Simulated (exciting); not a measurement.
# BiS (R-3m) in exciting: equation of state

Aim: energy against volume of BiS in PBEsol, for its equilibrium volume and stiffness.

Program: exciting (release sodium). These are calculated values, not measurements. Logs are shortened: lines on timing, memory, paths and dates and some standing lists are left out, and cuts for length are marked.

**1. The structure**

The structure is trigonal, space group R-3m (No. 166). Conventional cell: a = 4.219 Å, b = 4.219 Å, c = 10.501 Å, α = 90.00°, β = 90.00°, γ = 120.00°. Bi (site symmetry -3m) is surrounded by 6 S at 3.00 Å. S (site symmetry -3m) is surrounded by 6 Bi at 3.00 Å.

The cell was built by a generator and needn't be a form met in nature.

**2. Equation of state, PBEsol, 25.36 Å³/atom (volume scaled by 0.94)**

input.xml reads:

```xml
<input>
  <title>BiS</title>
  <structure speciespath="./" tshift="false">
    <crystal scale="1">
      <basevect>3.904575634076 2.254307784843 6.479925511623</basevect>
      <basevect>-3.904575634076 2.254307784843 6.479925511623</basevect>
      <basevect>0.000000000000 -4.508615588205 6.479925511623</basevect>
    </crystal>
    <species speciesfile="Bi.xml" rmt="2.3">
      <atom coord="0.000000000000 0.000000000000 0.000000000000"/>
    </species>
    <species speciesfile="S.xml" rmt="1.9">
      <atom coord="0.500000000000 0.500000000000 0.500000000000"/>
    </species>
  </structure>
  <groundstate do="fromscratch" ngridk="8 8 8" rgkmax="7.5" gmaxvr="14" lmaxapw="10" lmaxmat="10" lmaxvr="8" xctype="GGA_PBE_SOL" stype="Fermi Dirac" swidth="0.00183747" nempty="10" ValenceRelativity="iora*" epsengy="1e-05" epspot="1e-05" maxscl="60" outputlevel="normal"/>
</input>
```

Potentials or basis: all-electron LAPW+lo, shipped species files, valence relativity iora*.

Launch:

```
OMP_NUM_THREADS=1 exciting_smp
```

INFO.OUT:

```text
================================================================================
EXCITING SODIUM started
[... 10 lines left out ...]

 Lattice vectors (cartesian) :
      3.9045756341      2.2543077848      6.4799255116
     -3.9045756341      2.2543077848      6.4799255116
      0.0000000000     -4.5086155882      6.4799255116

 Reciprocal lattice vectors (cartesian) :
      0.8045925980      0.4645317535      0.3232128366
     -0.8045925980      0.4645317535      0.3232128366
     -0.0000000000     -0.9290635071      0.3232128352

 Unit cell volume                           :     342.2223078635
 Brillouin zone volume                      :       0.7248218709

 Species :    1 (Bi)
     parameters loaded from                 :    Bi.xml
     name                                   :    bismuth
     nuclear charge                         :     -83.00000000
     electronic charge                      :      83.00000000
     atomic mass                            :  380947.92830000
     muffin-tin radius                      :       2.30000000
     # of radial points in muffin-tin       :     450

     atomic positions (lattice) :
       1 :   0.00000000  0.00000000  0.00000000

 Species :    2 (S)
     parameters loaded from                 :    S.xml
     name                                   :    sulphur
     nuclear charge                         :     -16.00000000
     electronic charge                      :      16.00000000
     atomic mass                            :   58452.74216000
     muffin-tin radius                      :       1.90000000
     # of radial points in muffin-tin       :     300

     atomic positions (lattice) :
       1 :   0.50000000  0.50000000  0.50000000

 Total number of atoms per unit cell        :       2

 Spin treatment                             :    spin-unpolarised

 Number of Bravais lattice symmetries       :      12
 Number of crystal symmetries               :      12

 k-point grid                               :       8    8    8
 Total number of k-points                   :      65
 k-point set is reduced with crystal symmetries

 R^MT_min * |G+k|_max (rgkmax)              :       7.50000000
 Species with R^MT_min                      :       2 (S)
 Maximum |G+k| for APW functions            :       3.94736842
 Maximum |G| for potential and density      :      14.00000000

 G-vector grid sizes                        :      36    36    36
 Total number of G-vectors                  :   15893

 Maximum angular momentum used for
     APW functions                          :      10
     computing H and O matrix elements      :      10
     potential and density                  :       8
     inner part of muffin-tin               :       2

 Total nuclear charge                       :     -99.00000000
 Total electronic charge                    :      99.00000000
 Total core charge                          :      78.00000000
 Total valence charge                       :      21.00000000

 Number of empty states                     :      10
 Total number of valence states             :      21

 Maximum Hamiltonian size                   :     383
 Maximum number of plane-waves              :     365
 Total number of local-orbitals             :      18

 Exchange-correlation type                  :      22
[... 23 lines left out ...]
+ SCF iteration number :    1                                                  +
++++++++++++++++++++++++++++++++++++++++++++++++++++++++++++++++++++++++++++++++
 Total energy                               :    -21966.58087097
 _______________________________________________________________
 Fermi energy                               :         0.27871986
 Kinetic energy                             :     25643.59107666
 Coulomb energy                             :    -47192.24484094
 Exchange energy                            :      -411.46126018
 Correlation energy                         :        -6.46584650

 DOS at Fermi energy (states/Ha/cell)       :        43.86603151

 Electron charges :
     core                                   :        78.00000000
     core leakage                           :         0.00866343
     valence                                :        21.00000000
     interstitial                           :         5.70309173
     charge in muffin-tin spheres :
                  atom     1    Bi          :        79.57676773
                  atom     2     S          :        13.72014054
     total charge in muffin-tins            :        93.29690827
     total charge                           :        99.00000000

++++++++++++++++++++++++++++++++++++++++++++++++++++++++++++++++++++++++++++++++
+ SCF iteration number :    2                                                  +
++++++++++++++++++++++++++++++++++++++++++++++++++++++++++++++++++++++++++++++++
 Total energy                               :    -21972.04624529
 _______________________________________________________________
 Fermi energy                               :         0.27525183
 Kinetic energy                             :     25639.02618627
 Coulomb energy                             :    -47193.14919384
 Exchange energy                            :      -411.45513261
 Correlation energy                         :        -6.46810510

 DOS at Fermi energy (states/Ha/cell)       :        43.65001834

 Electron charges :
     core                                   :        78.00000000
     core leakage                           :         0.00856217
     valence                                :        21.00000000
     interstitial                           :         5.78428034
     charge in muffin-tin spheres :
                  atom     1    Bi          :        79.67733495
                  atom     2     S          :        13.53838471
     total charge in muffin-tins            :        93.21571966
     total charge                           :        99.00000000

 RMS change in effective potential (target) :  0.601560E-01  ( 0.100000E-04)
 Absolute change in total energy   (target) :   5.46537      ( 0.100000E-04)
 Charge distance                   (target) :  0.443638E-02  ( 0.100000E-04)

++++++++++++++++++++++++++++++++++++++++++++++++++++++++++++++++++++++++++++++++
+ SCF iteration number :    3                                                  +
++++++++++++++++++++++++++++++++++++++++++++++++++++++++++++++++++++++++++++++++
 Total energy                               :    -21973.69840403
 _______________________________________________________________
 Fermi energy                               :         0.27289864
 Kinetic energy                             :     25637.48311440
 Coulomb energy                             :    -47193.26108428
 Exchange energy                            :      -411.45165169
 Correlation energy                         :        -6.46878247

 DOS at Fermi energy (states/Ha/cell)       :        43.49700231

 Electron charges :
     core                                   :        78.00000000
     core leakage                           :         0.00853228
     valence                                :        21.00000000
     interstitial                           :         5.80468846
     charge in muffin-tin spheres :
                  atom     1    Bi          :        79.71224390
                  atom     2     S          :        13.48306764
     total charge in muffin-tins            :        93.19531154
     total charge                           :        99.00000000
[... 268 lines left out ...]
 DOS at Fermi energy (states/Ha/cell)       :        43.74046939

 Electron charges :
     core                                   :        78.00000000
     core leakage                           :         0.00852062
     valence                                :        21.00000000
     interstitial                           :         5.79969559
     charge in muffin-tin spheres :
                  atom     1    Bi          :        79.72779049
                  atom     2     S          :        13.47251392
     total charge in muffin-tins            :        93.20030441
     total charge                           :        99.00000000

 RMS change in effective potential (target) :  0.336697E-08  ( 0.100000E-04)
 Absolute change in total energy   (target) :  0.879871E-06  ( 0.100000E-04)
 Charge distance                   (target) :  0.112528E-08  ( 0.100000E-04)

++++++++++++++++++++++++++++++++++++++++++++++++++++++++++++++++++++++++++++++++
+ SCF iteration number :   14                                                  +
++++++++++++++++++++++++++++++++++++++++++++++++++++++++++++++++++++++++++++++++
 Total energy                               :    -21974.41239268
 _______________________________________________________________
 Fermi energy                               :         0.26796107
 Kinetic energy                             :     25636.55627519
 Coulomb energy                             :    -47193.04953863
 Exchange energy                            :      -411.45026655
 Correlation energy                         :        -6.46886269

 DOS at Fermi energy (states/Ha/cell)       :        43.74046629

 Electron charges :
     core                                   :        78.00000000
     core leakage                           :         0.00852062
     valence                                :        21.00000000
     interstitial                           :         5.79969559
     charge in muffin-tin spheres :
                  atom     1    Bi          :        79.72779049
                  atom     2     S          :        13.47251393
     total charge in muffin-tins            :        93.20030441
     total charge                           :        99.00000000

 RMS change in effective potential (target) :  0.736059E-09  ( 0.100000E-04)
 Absolute change in total energy   (target) :  0.861055E-06  ( 0.100000E-04)
 Charge distance                   (target) :  0.380715E-09  ( 0.100000E-04)

++++++++++++++++++++++++++++++++++++++++++++++++++++++++++++++++++++++++++++++++
| Convergency criteria checked for the last 2 iterations                       +
| Convergence targets achieved. Performing final SCF iteration                 +
++++++++++++++++++++++++++++++++++++++++++++++++++++++++++++++++++++++++++++++++
 Total energy                               :    -21974.41239281
 _______________________________________________________________
 Fermi energy                               :         0.26796105
 Kinetic energy                             :     25636.55627525
 Coulomb energy                             :    -47193.04953881
 Exchange energy                            :      -411.45026656
 Correlation energy                         :        -6.46886269

 DOS at Fermi energy (states/Ha/cell)       :        43.74050173

 Electron charges :
     core                                   :        78.00000000
     core leakage                           :         0.00852062
     valence                                :        21.00000000
     interstitial                           :         5.79969567
     charge in muffin-tin spheres :
                  atom     1    Bi          :        79.72779041
                  atom     2     S          :        13.47251392
     total charge in muffin-tins            :        93.20030433
     total charge                           :        99.00000000

++++++++++++++++++++++++++++++++++++++++++++++++++++++++++++++++++++++++++++++++
[... 12 lines left out ...]
| EXCITING SODIUM stopped                                                      =
================================================================================
```

Run time: 4.8 min. Hardware: 1 thread of AMD EPYC, shared host; peak memory 0.15 GiB.

Results:

- Free energy: -597954.2364 eV
- Band gap on the k mesh: none (metal or under the smearing width)
- All electrons inside the program's atomic spheres: Bi 79.73; S 13.47 (radii Bi 2.3, S 1.9 bohr)

Caveat: the log's total energy holds no entropy term; the free energy is that total less TS from the occupations; spin-orbit coupling is left out, which moves the levels of the heavy elements.

**3. Equation of state, PBEsol, 25.90 Å³/atom (volume scaled by 0.96)**

Edit input.xml of step 2 so:

```diff
@@ -4,5 +4,5 @@
     <crystal scale="1">
-      <basevect>3.904575634076 2.254307784843 6.479925511623</basevect>
-      <basevect>-3.904575634076 2.254307784843 6.479925511623</basevect>
-      <basevect>0.000000000000 -4.508615588205 6.479925511623</basevect>
+      <basevect>3.932073551598 2.270183714922 6.525560293512</basevect>
+      <basevect>-3.932073551598 2.270183714922 6.525560293512</basevect>
+      <basevect>0.000000000000 -4.540367448364 6.525560293512</basevect>
     </crystal>
```

Potentials or basis: all-electron LAPW+lo, shipped species files, valence relativity iora*.

Launch:

```
OMP_NUM_THREADS=1 exciting_smp
```

Wall time 5.6 min (1 thread of AMD EPYC, shared host); peak memory 0.15 GiB.

It converged, with:

```
Free energy                                       : -597954.2276 eV
Band gap on the k mesh                            : none (metal or under the smearing width)
All electrons inside the program's atomic spheres : Bi 79.72; S 13.46 (radii Bi 2.3, S 1.9 bohr)
```

Caveat: the log's total energy holds no entropy term; the free energy is that total less TS from the occupations; spin-orbit coupling is left out, which moves the levels of the heavy elements.

**4. Equation of state, PBEsol, 26.44 Å³/atom (volume scaled by 0.98)**

Edit input.xml of step 3 so:

```diff
@@ -4,5 +4,5 @@
     <crystal scale="1">
-      <basevect>3.932073551598 2.270183714922 6.525560293512</basevect>
-      <basevect>-3.932073551598 2.270183714922 6.525560293512</basevect>
-      <basevect>0.000000000000 -4.540367448364 6.525560293512</basevect>
+      <basevect>3.959192157056 2.285840648988 6.570565579849</basevect>
+      <basevect>-3.959192157056 2.285840648988 6.570565579849</basevect>
+      <basevect>0.000000000000 -4.571681316873 6.570565579849</basevect>
     </crystal>
```

Launch:

```
OMP_NUM_THREADS=1 exciting_smp
```

Wall time 6 min (1 thread of AMD EPYC, shared host); peak memory 0.14 GiB.

It converged, with:

```
Free energy                                       : -597954.2101 eV
Band gap on the k mesh                            : none (metal or under the smearing width)
All electrons inside the program's atomic spheres : Bi 79.71; S 13.46 (radii Bi 2.3, S 1.9 bohr)
```

Caveat: the log's total energy holds no entropy term; the free energy is that total less TS from the occupations; spin-orbit coupling is left out, which moves the levels of the heavy elements.

**5. Equation of state, PBEsol, 26.97 Å³/atom**

Edit input.xml of step 4 so:

```diff
@@ -4,5 +4,5 @@
     <crystal scale="1">
-      <basevect>3.959192157056 2.285840648988 6.570565579849</basevect>
-      <basevect>-3.959192157056 2.285840648988 6.570565579849</basevect>
-      <basevect>0.000000000000 -4.571681316873 6.570565579849</basevect>
+      <basevect>3.985944266951 2.301285986828 6.614962639881</basevect>
+      <basevect>-3.985944266951 2.301285986828 6.614962639881</basevect>
+      <basevect>0.000000000000 -4.602571992554 6.614962639881</basevect>
     </crystal>
```

Launch:

```
OMP_NUM_THREADS=1 exciting_smp
```

Run time: 6.7 min. Hardware: 1 thread of AMD EPYC, shared host; peak memory 0.15 GiB.

Results (log left out):

- Free energy: -597954.1850 eV
- Band gap on the k mesh: none (metal or under the smearing width)
- All electrons inside the program's atomic spheres: Bi 79.70; S 13.45 (radii Bi 2.3, S 1.9 bohr)

Caveat: the log's total energy holds no entropy term; the free energy is that total less TS from the occupations; spin-orbit coupling is left out, which moves the levels of the heavy elements.

**6. Equation of state, PBEsol, 27.51 Å³/atom (volume scaled by 1.02)**

Edit input.xml of step 5 so:

```diff
@@ -4,5 +4,5 @@
     <crystal scale="1">
-      <basevect>3.985944266951 2.301285986828 6.614962639881</basevect>
-      <basevect>-3.985944266951 2.301285986828 6.614962639881</basevect>
-      <basevect>0.000000000000 -4.602571992554 6.614962639881</basevect>
+      <basevect>4.012342018238 2.316526735549 6.658771616199</basevect>
+      <basevect>-4.012342018238 2.316526735549 6.658771616199</basevect>
+      <basevect>0.000000000000 -4.633053490184 6.658771616199</basevect>
     </crystal>
```

Potentials or basis: all-electron LAPW+lo, shipped species files, valence relativity iora*.

Launch:

```
OMP_NUM_THREADS=1 exciting_smp
```

It took 4.6 min on 1 thread of AMD EPYC, shared host; peak memory 0.15 GiB.

The run converged. Its results:

- Free energy: -597954.1530 eV
- Band gap on the k mesh: none (metal or under the smearing width)
- All electrons inside the program's atomic spheres: Bi 79.70; S 13.44 (radii Bi 2.3, S 1.9 bohr)

Caveat: the log's total energy holds no entropy term; the free energy is that total less TS from the occupations; spin-orbit coupling is left out, which moves the levels of the heavy elements.

**7. Equation of state, PBEsol, 28.05 Å³/atom (volume scaled by 1.04)**

Edit input.xml of step 6 so:

```diff
@@ -4,5 +4,5 @@
     <crystal scale="1">
-      <basevect>4.012342018238 2.316526735549 6.658771616199</basevect>
-      <basevect>-4.012342018238 2.316526735549 6.658771616199</basevect>
-      <basevect>0.000000000000 -4.633053490184 6.658771616199</basevect>
+      <basevect>4.038396917081 2.331569538481 6.702011604483</basevect>
+      <basevect>-4.038396917081 2.331569538481 6.702011604483</basevect>
+      <basevect>0.000000000000 -4.663139096049 6.702011604483</basevect>
     </crystal>
```

Launch:

```
OMP_NUM_THREADS=1 exciting_smp
```

It took 5.3 min on 1 thread of AMD EPYC, shared host; peak memory 0.15 GiB.

The run converged. Its results:

- Free energy: -597954.1150 eV
- Band gap on the k mesh: none (metal or under the smearing width)
- All electrons inside the program's atomic spheres: Bi 79.69; S 13.44 (radii Bi 2.3, S 1.9 bohr)

Caveat: the log's total energy holds no entropy term; the free energy is that total less TS from the occupations; spin-orbit coupling is left out, which moves the levels of the heavy elements.

**8. Equation of state, PBEsol, 28.59 Å³/atom (volume scaled by 1.06)**

Edit input.xml of step 7 so:

```diff
@@ -4,5 +4,5 @@
     <crystal scale="1">
-      <basevect>4.038396917081 2.331569538481 6.702011604483</basevect>
-      <basevect>-4.038396917081 2.331569538481 6.702011604483</basevect>
-      <basevect>0.000000000000 -4.663139096049 6.702011604483</basevect>
+      <basevect>4.064119884018 2.346420700319 6.744700727398</basevect>
+      <basevect>-4.064119884018 2.346420700319 6.744700727398</basevect>
+      <basevect>0.000000000000 -4.692841419725 6.744700727398</basevect>
     </crystal>
```

Launch:

```
OMP_NUM_THREADS=1 exciting_smp
```

Run time: 5.9 min. Hardware: 1 thread of AMD EPYC, shared host; peak memory 0.15 GiB.

It converged, with:

- Free energy: -597954.0715 eV
- Band gap on the k mesh: none (metal or under the smearing width)
- All electrons inside the program's atomic spheres: Bi 79.68; S 13.43 (radii Bi 2.3, S 1.9 bohr)

Caveat: the log's total energy holds no entropy term; the free energy is that total less TS from the occupations; spin-orbit coupling is left out, which moves the levels of the heavy elements.

**9. Equation of state, PBEsol**

Potentials or basis: all-electron LAPW+lo, shipped species files, valence relativity iora*.

No new run: the results of the series are fitted here.

Results:

| Property | Result |
| --- | --- |
| Equilibrium volume | outside the volumes run |

Energy against volume, from the lowest point:
```
volume (Å³/atom)  energy (meV/atom)
          25.356               0.00
          25.896               4.43
          26.435              13.19
          26.975              25.73
          27.514              41.73
          28.054              60.74
          28.593              82.48
```

Caveat: the minimum lies near or beyond the end of the volumes run; spin-orbit coupling is left out, which moves the levels of the heavy elements.
